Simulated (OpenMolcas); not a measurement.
# Pt³⁺ among point charges: CASSCF levels and susceptibility

How does a field of 6 point charges split the states of Pt³⁺, and what χT follows?

Method: state-averaged CASSCF, spin-orbit coupling by RASSI with atomic mean-field integrals. Code: OpenMolcas 26.06.

1 further run of the same task is left out (it didn't finish).

### 1 Starting point

| Item | Value |
| --- | --- |
| Species | Pt³⁺ (platinum, Z = 78, 75 electrons) |
| Basis | ANO-RCC-VTZP [8s7p5d3f1g], 84 functions |
| Scalar Hamiltonian | DKH2, point nucleus |
| Inactive shells | 1s 2s 2p 3s 3p 3d 4s 4p 4d 4f 5s 5p |
| Active space | 7 electrons in 5 orbitals (5d) |
| Some configurations of this space | 5d7 |
| Orbitals | optimised for each spin and parity, averaged over all roots |

Outer shells as boxes (Hund's rule):

5d7
```
5d [↑↓][↑↓][↑ ][↑ ][↑ ]
```

The ion sits among 6 point charges of -1.7 e arranged as an octahedron (Oh), 1.78 Å from the ion. The active orbitals were held to one l.

Each step is its own input file, run in one work folder so that later steps find the files of earlier ones. Labels, J, g values, rates, χT and fits are worked out afterwards by a script from the matrices that RASSI stores. The input lists half of the charges; inversion (Group=XYZ) makes the rest.

### 2 GATEWAY and SEWARD: basis and integrals

a.inp

```
&GATEWAY
Coord
1

Pt 0.0 0.0 0.0
Basis=ANO-RCC-VTZP
Group=XYZ
NoMove
AngMom=0.0 0.0 0.0
AMFI
XField
3 Angstrom 0
1.780000 0.000000 0.000000 -1.700000
0.000000 1.780000 0.000000 -1.700000
0.000000 0.000000 1.780000 -1.700000
&SEWARD
```

On the command line:

```bash
OMP_NUM_THREADS=1 MOLCAS_MEM=1689 MOLCAS_PROJECT=a pymolcas a.inp > a.log
```

The program printed:

```text
Basis set label: PT.ANO-RCC...8S7P5D3F1G.

      Electronic valence basis set:
      ------------------
      Associated Effective Charge  78.000000 au
      Associated Actual Charge     78.000000 au
      Nuclear Model: Point charge

      Shell  nPrim  nBasis  Cartesian Spherical Contaminant
         s      24       8        X
         p      21       7        X
         d      15       5                 X
         f      11       3                 X
         g       4       1                 X
                  Relativistic Douglas-Kroll-Hess integrals:
                    - DKH order of Hamiltonian: 2
                    - DKH order of Properties : 0
                  Atomic mean-field integrals
```

### 3 Reference wave functions, quartets of even parity, 10 roots

a.inp

```
&RASSCF
FileOrb=start.orb
Symmetry=1
Spin=4
nActEl=7 0 0
Inactive=15 19
Ras2=5 0
CIRoot=10 10 1
SDav=10
CIMx=300
Iter=120 100
PrWF=0.3
OrbListing=Nothing
MaxOrb=0
SupSym
1
25 4 5 6 7 8 10 11 12 13 14 16 17 18 19 20 24 25 26 27 28 29 30 31 32
33
0
>>> COPY $Project.JobIph JOB001
```

On the command line:

```bash
OMP_NUM_THREADS=1 MOLCAS_MEM=1689 MOLCAS_PROJECT=a pymolcas a.inp > a.log
```

start.orb holds the contracted functions of the basis, ordered by shell, or the orbitals of the step before.

The program printed, cut to the lines that bear on the results:

```text
[...]
      Number of active orbitals                  5
[...]
      Spin quantum number                      1.5
[...]
      Active orbitals                            5   0
[...]
      Number of CSFs                            10
      Number of root(s) required                10
[...]
      Convergence after  9 iterations
[...]
      Natural orbitals and occupation numbers for root  1
      sym 1:   1.000000   1.966361   1.033639   1.033639   1.966361
      Natural orbitals and occupation numbers for root  2
      sym 1:   1.000000   1.988305   1.011695   1.988305   1.011695
      Natural orbitals and occupation numbers for root  3
      sym 1:   1.000000   1.010586   1.989414   1.989414   1.010586
::    RASSCF root number  1 Total energy: -18403.14394995
::    RASSCF root number  2 Total energy: -18403.14394995
::    RASSCF root number  3 Total energy: -18403.14394995
[...]
::    RASSCF root number  7 Total energy: -18403.02481916
::    RASSCF root number  8 Total energy: -18403.02481916
::    RASSCF root number  9 Total energy: -18403.02481916
::    RASSCF root number 10 Total energy: -18403.00506943
```

### 4 Reference wave functions, doublets of even parity, 40 roots

a.inp

```
&RASSCF
FileOrb=start.orb
Symmetry=1
Spin=2
nActEl=7 0 0
Inactive=15 19
Ras2=5 0
CIRoot=40 40 1
SDav=40
CIMx=300
Iter=120 100
PrWF=0.3
OrbListing=Nothing
MaxOrb=0
SupSym
1
25 4 5 6 7 8 10 11 12 13 14 16 17 18 19 20 24 25 26 27 28 29 30 31 32
33
0
>>> COPY $Project.JobIph JOB002
```

On the command line:

```bash
OMP_NUM_THREADS=1 MOLCAS_MEM=1689 MOLCAS_PROJECT=a pymolcas a.inp > a.log
```

The program printed, cut to the lines that bear on the results:

```text
[...]
      Number of active orbitals                  5
[...]
      Spin quantum number                      0.5
[...]
      Active orbitals                            5   0
[...]
      Number of CSFs                            40
      Number of root(s) required                40
[...]
      Convergence after  7 iterations
[...]
      Natural orbitals and occupation numbers for root  1
      sym 1:   1.967002   1.002155   0.066574   1.985845   1.978424
      Natural orbitals and occupation numbers for root  2
      sym 1:   1.987179   0.066574   1.002155   1.968335   1.975757
      Natural orbitals and occupation numbers for root  3
      sym 1:   1.978433   1.012954   1.002420   1.022553   1.983640
::    RASSCF root number  1 Total energy: -18403.12799939
::    RASSCF root number  2 Total energy: -18403.12799939
::    RASSCF root number  3 Total energy: -18403.07305501
[...]
::    RASSCF root number 27 Total energy: -18402.95693486
::    RASSCF root number 28 Total energy: -18402.95693486
::    RASSCF root number 29 Total energy: -18402.95693486
::    RASSCF root number 30 Total energy: -18402.94170879
```

### 5 RASSI: spin-orbit coupling between the states

a.inp

```
&RASSI
NrOfJobIphs=2 10 40
1 2 3 4 5 6 7 8 9 10
1 2 3 4 5 6 7 8 9 10 11 12 13 14 15 16 17 18 19 20 21 22 23 24 25 26 27
28 29 30 31 32 33 34 35 36 37 38 39 40
IphNames
JOB001
JOB002
EJob
SpinOrbit
DIPRint=1.0
SOCoupling=1000.0
Subsets=2
Property=9
'ANGMOM' 1 'ANGMOM' 2 'ANGMOM' 3 'MLTPL  1' 1 'MLTPL  1' 2 'MLTPL  1' 3
'AMFI' 1 'AMFI' 2 'AMFI' 3
SOProperty=3
'ANGMOM' 1 'ANGMOM' 2 'ANGMOM' 3
```

On the command line:

```bash
OMP_NUM_THREADS=1 MOLCAS_MEM=1689 MOLCAS_PROJECT=a pymolcas a.inp > a.log
```

The program printed:

```text
SPIN-FREE ENERGIES:
  (Shifted by EMIN (a.u.) =     -18403.1439499470)

 SF State       Relative EMIN(au)   Rel lowest level(eV)    D:o, cm**(-1)      L_eff

     1             0.0000000000        0.0000000000              0.0000         2.9
     2             0.0000000000        0.0000000000              0.0000         2.9
     3             0.0000000000        0.0000000000              0.0000         2.9
    11             0.0159505615        0.4340368900           3500.7436         3.9
    12             0.0159505615        0.4340368900           3500.7436         3.9
     6             0.0654701457        1.7815334213          14369.0361         3.0
     4             0.0654701457        1.7815334213          14369.0361         3.0
     5             0.0654701457        1.7815334213          14369.0361         3.0
    13             0.0708949409        1.9291496205          15559.6410         4.5
    14             0.0708949409        1.9291496205          15559.6410         4.5
    15             0.0708949409        1.9291496205          15559.6410         4.5
    16             0.0775192364        2.1094058827          17013.5058         3.7
    17             0.0775192364        2.1094058827          17013.5058         3.7
    18             0.0775192364        2.1094058827          17013.5058         3.7
    19             0.0977407242        2.6596605969          21451.6094         2.7
    20             0.0977407242        2.6596605969          21451.6094         2.7
    21             0.0977407242        2.6596605969          21451.6094         2.7
     7             0.1191307897        3.2417139319          26146.1861         1.2
     8             0.1191307897        3.2417139319          26146.1861         1.2
     9             0.1191307897        3.2417139319          26146.1861         1.2
    22             0.1283947605        3.4937994195          28179.3927         4.0
    23             0.1357116538        3.6929022305          29785.2652         4.4
    24             0.1357116538        3.6929022305          29785.2652         4.4
    25             0.1357116538        3.6929022305          29785.2652         4.4
    10             0.1388805194        3.7791314548          30480.7508         3.0
    26             0.1441206213        3.9217218927          31630.8202         4.4
    27             0.1441206213        3.9217218927          31630.8202         4.4
    28             0.1441206213        3.9217218927          31630.8202         4.4
    29             0.1520588565        4.1377322752          33373.0615         3.8
    30             0.1520588565        4.1377322752          33373.0615         3.8
    31             0.1711594199        4.6574850840          37565.1506         2.9
    32             0.1711594199        4.6574850840          37565.1506         2.9
    33             0.1711594199        4.6574850840          37565.1506         2.9
    34             0.1808418737        4.9209580754          39690.2036         4.1
    35             0.1808418737        4.9209580754          39690.2036         4.1
    36             0.1808418737        4.9209580754          39690.2036         4.1
    37             0.1870150914        5.0889398860          41045.0682         3.0
    38             0.1870150914        5.0889398860          41045.0682         3.0
    39             0.1870150914        5.0889398860          41045.0682         3.0
    40             0.2022411548        5.5032621772          44386.8029         3.7
Eigenvalues of complex Hamiltonian:
   -----------------------------------
  (Shifted by EMIN (a.u.) =     -18403.1439499470)

 SO State       Relative EMIN(au)   Rel lowest level(eV)    D:o, cm**(-1)     J-value

     1            -0.0354145962        0.0000000000              0.0000         3.5
     2            -0.0354145962        0.0000000000              0.0000         3.5
     3            -0.0337523568        0.0452318393            364.8194         3.0
     4            -0.0337523568        0.0452318393            364.8194         3.0
     5            -0.0337523567        0.0452318412            364.8194         3.4
     6            -0.0337523567        0.0452318412            364.8194         3.4
     7            -0.0203509750        0.4099020150           3306.0827         3.4
     8            -0.0203509750        0.4099020150           3306.0827         3.4
     9            -0.0203509750        0.4099020155           3306.0827         2.8
    10            -0.0203509750        0.4099020155           3306.0827         2.8
    11             0.0082268280        1.1875436517           9578.1855         2.4
    12             0.0082268280        1.1875436517           9578.1855         2.4
    13             0.0260589276        1.6727797996          13491.8790         3.2
    14             0.0260589276        1.6727797996          13491.8790         3.2
    15             0.0260589277        1.6727798022          13491.8790         2.9
    16             0.0260589277        1.6727798022          13491.8790         2.9
    17             0.0304010903        1.7909360673          14444.8735         2.6
    18             0.0304010904        1.7909360683          14444.8735         2.8
    19             0.0304010904        1.7909360683          14444.8735         2.8
    20             0.0304010903        1.7909360673          14444.8735         2.6
    21             0.0527061566        2.3978878417          19340.2697         3.0
    22             0.0527061566        2.3978878417          19340.2697         3.0
    23             0.0541172079        2.4362845040          19649.9597         2.5
    24             0.0541172079        2.4362845040          19649.9597         2.5
    25             0.0560778668        2.4896367510          20080.2746         2.7
    26             0.0560778668        2.4896367510          20080.2746         2.7
    27             0.0560778668        2.4896367507          20080.2746         2.9
    28             0.0560778668        2.4896367507          20080.2746         2.9
    29             0.0659731153        2.7589001800          22252.0306         2.4
    30             0.0659731153        2.7589001792          22252.0306         2.5
    31             0.0659731153        2.7589001792          22252.0306         2.5
    32             0.0659731153        2.7589001800          22252.0306         2.4
    33             0.0675443681        2.8016561444          22596.8807         3.2
    34             0.0675443681        2.8016561444          22596.8807         3.2
    35             0.0675443680        2.8016561430          22596.8807         2.9
    36             0.0675443680        2.8016561430          22596.8807         2.9
    37             0.0802801186        3.1482135728          25392.0549         3.8
    38             0.0802801186        3.1482135728          25392.0549         3.8
    39             0.0867342501        3.3238394367          26808.5730         2.5
    40             0.0867342501        3.3238394367          26808.5730         2.5
    41             0.0937928285        3.5159131390          28357.7519         2.1
Weights of the five most important spin-orbit-free states for each spin-orbit state.

 SO State  Total energy (au)           Spin-free states, spin, and weights
 -------------------------------------------------------------------------------------------------------
    1        -0.035415       3 1.5  0.3037    2 1.5  0.3037    1 1.5  0.3037   22 0.5  0.0337    6 1.5  0.0081
    2        -0.035415       3 1.5  0.3037    2 1.5  0.3037    1 1.5  0.3037   22 0.5  0.0337    6 1.5  0.0081
    3        -0.033752       2 1.5  0.2407    3 1.5  0.2278   12 0.5  0.2126    1 1.5  0.1235   11 0.5  0.0543
    4        -0.033752       2 1.5  0.2406    3 1.5  0.2282   12 0.5  0.2136    1 1.5  0.1232   11 0.5  0.0533
    5        -0.033752       1 1.5  0.2711   11 0.5  0.2126    3 1.5  0.1669    2 1.5  0.1540   12 0.5  0.0543
    6        -0.033752       1 1.5  0.2715   11 0.5  0.2136    3 1.5  0.1665    2 1.5  0.1540   12 0.5  0.0533
    7        -0.020351       3 1.5  0.3199    2 1.5  0.3031   11 0.5  0.0975    6 1.5  0.0546    1 1.5  0.0525
    8        -0.020351       3 1.5  0.3190    2 1.5  0.3060   11 0.5  0.0997    6 1.5  0.0550    1 1.5  0.0506
    9        -0.020351       1 1.5  0.3978    2 1.5  0.1472    3 1.5  0.1305   12 0.5  0.0975    4 1.5  0.0452
   10        -0.020351       1 1.5  0.3998    2 1.5  0.1444    3 1.5  0.1314   12 0.5  0.0997    4 1.5  0.0449
   11         0.008227       1 1.5  0.3159    3 1.5  0.3159    2 1.5  0.3159    6 1.5  0.0090    5 1.5  0.0090
   12         0.008227       1 1.5  0.3159    3 1.5  0.3159    2 1.5  0.3159    6 1.5  0.0090    5 1.5  0.0090
```

These steps took 7.2 s in all on 1 thread of AMD EPYC 9R45 (Zen 5), shared host.

States without spin-orbit coupling:

```csv
state,degeneracy,E (cm-1),free-ion L (%)
4T1,3,0,F (93)
2E,2,3501,G (45)
4T2,3,14369,F (100)
2T1,3,15560,G (51)
2T2,3,17014,G (61)
2T1,3,21452,P (62)
4T1,3,26146,P (93)
2A1,1,28179,G (100)
2T2,3,29785,H (60)
4A2,1,30481,F (100)
2T1,3,31631,H (64)
2E,2,33373,H (52)
2T2,3,37565,D (73)
2T1,3,39690,H (46)
2T2,3,41045,F (83)
2E,2,44387,G (54)
2A2,1,45914,F (100)
2T1,3,50401,F (44)
2E,2,64360,D (97)
2T2,3,68451,D (81)
```

With spin-orbit coupling:

```json
{"E (cm-1)": "0.0", "Degeneracy": "2", "Label": "Γ6", "2S+1": "4", "g": "4.74 4.74 4.74"}
{"E (cm-1)": "364.8", "Degeneracy": "4", "Label": "Γ8", "2S+1": "4", "g": ""}
{"E (cm-1)": "3306", "Degeneracy": "4", "Label": "Γ8", "2S+1": "4", "g": ""}
{"E (cm-1)": "9578", "Degeneracy": "2", "Label": "Γ7", "2S+1": "4", "g": "0.34 0.34 0.34"}
{"E (cm-1)": "13492", "Degeneracy": "4", "Label": "Γ8", "2S+1": "2", "g": ""}
{"E (cm-1)": "14445", "Degeneracy": "4", "Label": "Γ8", "2S+1": "2", "g": ""}
{"E (cm-1)": "19340", "Degeneracy": "2", "Label": "Γ6", "2S+1": "4", "g": "2.63 2.63 2.63"}
{"E (cm-1)": "19650", "Degeneracy": "2", "Label": "Γ7", "2S+1": "4", "g": "0.54 0.54 0.54"}
{"E (cm-1)": "20080", "Degeneracy": "4", "Label": "Γ8", "2S+1": "4", "g": ""}
{"E (cm-1)": "22252", "Degeneracy": "4", "Label": "Γ8", "2S+1": "2", "g": ""}
{"E (cm-1)": "22597", "Degeneracy": "4", "Label": "Γ8", "2S+1": "2", "g": ""}
{"E (cm-1)": "25392", "Degeneracy": "2", "Label": "Γ6", "2S+1": "2", "g": "2.15 2.15 2.15"}
{"E (cm-1)": "26809", "Degeneracy": "2", "Label": "Γ7", "2S+1": "4", "g": "0.43 0.43 0.43"}
{"E (cm-1)": "28358", "Degeneracy": "2", "Label": "Γ6", "2S+1": "2", "g": "1.06 1.06 1.06"}
{"E (cm-1)": "28963", "Degeneracy": "4", "Label": "Γ8", "2S+1": "4", "g": ""}
{"E (cm-1)": "31388", "Degeneracy": "4", "Label": "Γ8", "2S+1": "4", "g": ""}
{"E (cm-1)": "31481", "Degeneracy": "2", "Label": "Γ7", "2S+1": "4", "g": "0.54 0.54 0.54"}
{"E (cm-1)": "34001", "Degeneracy": "2", "Label": "Γ6", "2S+1": "2", "g": "2.44 2.44 2.44"}
{"E (cm-1)": "34266", "Degeneracy": "4", "Label": "Γ8", "2S+1": "4", "g": ""}
{"E (cm-1)": "36322", "Degeneracy": "4", "Label": "Γ8", "2S+1": "2", "g": ""}
{"E (cm-1)": "37702", "Degeneracy": "2", "Label": "Γ7", "2S+1": "2", "g": "1.63 1.63 1.63"}
{"E (cm-1)": "38992", "Degeneracy": "2", "Label": "Γ6", "2S+1": "2", "g": "0.91 0.91 0.91"}
{"E (cm-1)": "39070", "Degeneracy": "4", "Label": "Γ8", "2S+1": "2", "g": ""}
{"E (cm-1)": "41441", "Degeneracy": "4", "Label": "Γ8", "2S+1": "2", "g": ""}
```

Principal g values are given for doublets only; a zero marks a field direction without first-order Zeeman splitting.

Powder χT (cm³ K/mol): 2.12 at 2 K, 2.14 at 5 K, 2.17 at 10 K, 2.23 at 20 K, 2.41 at 50 K, 2.69 at 100 K, 2.90 at 150 K, 3.02 at 200 K, 3.09 at 250 K, 3.13 at 300 K.

A ligand-field fit to the states below 45000 cm-1 gives 10Dq = 15128 cm-1, B = 888 cm-1 and C = 3644 cm-1 (C/B = 4.10), with a deviation of 400 cm-1.

Orbitals of the lowest block (energies include the constant potential of the surroundings):

```csv
shell,space,energy (hartree),mean occupation,⟨r²⟩ (bohr²)
1s,inactive,-2888.5589,2.000,0.000375
2s,inactive,-511.9613,2.000,0.00612
2p,inactive,-445.7274,6.000,0.00512
3s,inactive,-121.4561,2.000,0.0398
3p,inactive,-101.7077,6.000,0.0407
3d,inactive,-79.2014,10.000,0.0340
4s,inactive,-26.0952,2.000,0.195
4p,inactive,-19.4667,6.000,0.220
4d,inactive,-11.0388,10.000,0.253
4f,inactive,-1.6788,14.000,0.317
5s,inactive,-2.7047,2.000,1.04
5p,inactive,-0.8427,6.000,1.36
5d,RAS2,,7.000,2.67
```

### 6 What came out

| quantity | value |
| --- | --- |
| method | CASSCF |
| spin-free ground state | 4T1, 3-fold in its orbital part |
| first state of the same spin within the active space | 4T2 at 14400 cm⁻¹ |
| lowest level | 2-fold Γ6, g = 4.74, 4.74, 4.74 |
| next level | 364.8 cm⁻¹ |
| χT at 300 K | 3.13 cm³ K/mol |
| effective moment at 300 K | 5.00 μB |

The spin-free ground state (4T1) comes to 93 % from free-ion F terms and keeps the highest spin of the shell. χT at 300 K is 3.13, against 1.88 cm³ K/mol for the spin alone, so orbital moment adds to it. An active space of the d shell alone favours high spin; real ions in strong fields can be low spin. A ligand-field fit to the states below 45000 cm-1 gives 10Dq = 15128 cm-1, B = 888 cm-1 and C = 3644 cm-1 (C/B = 4.10), with a deviation of 400 cm-1. The field of point charges can differ much from that of real complexes. With metal d orbitals alone active, the gaps between spin states are rough; where two lie within a few thousand cm-1, their order is open. This is an electrostatic model: the charges have no orbitals.
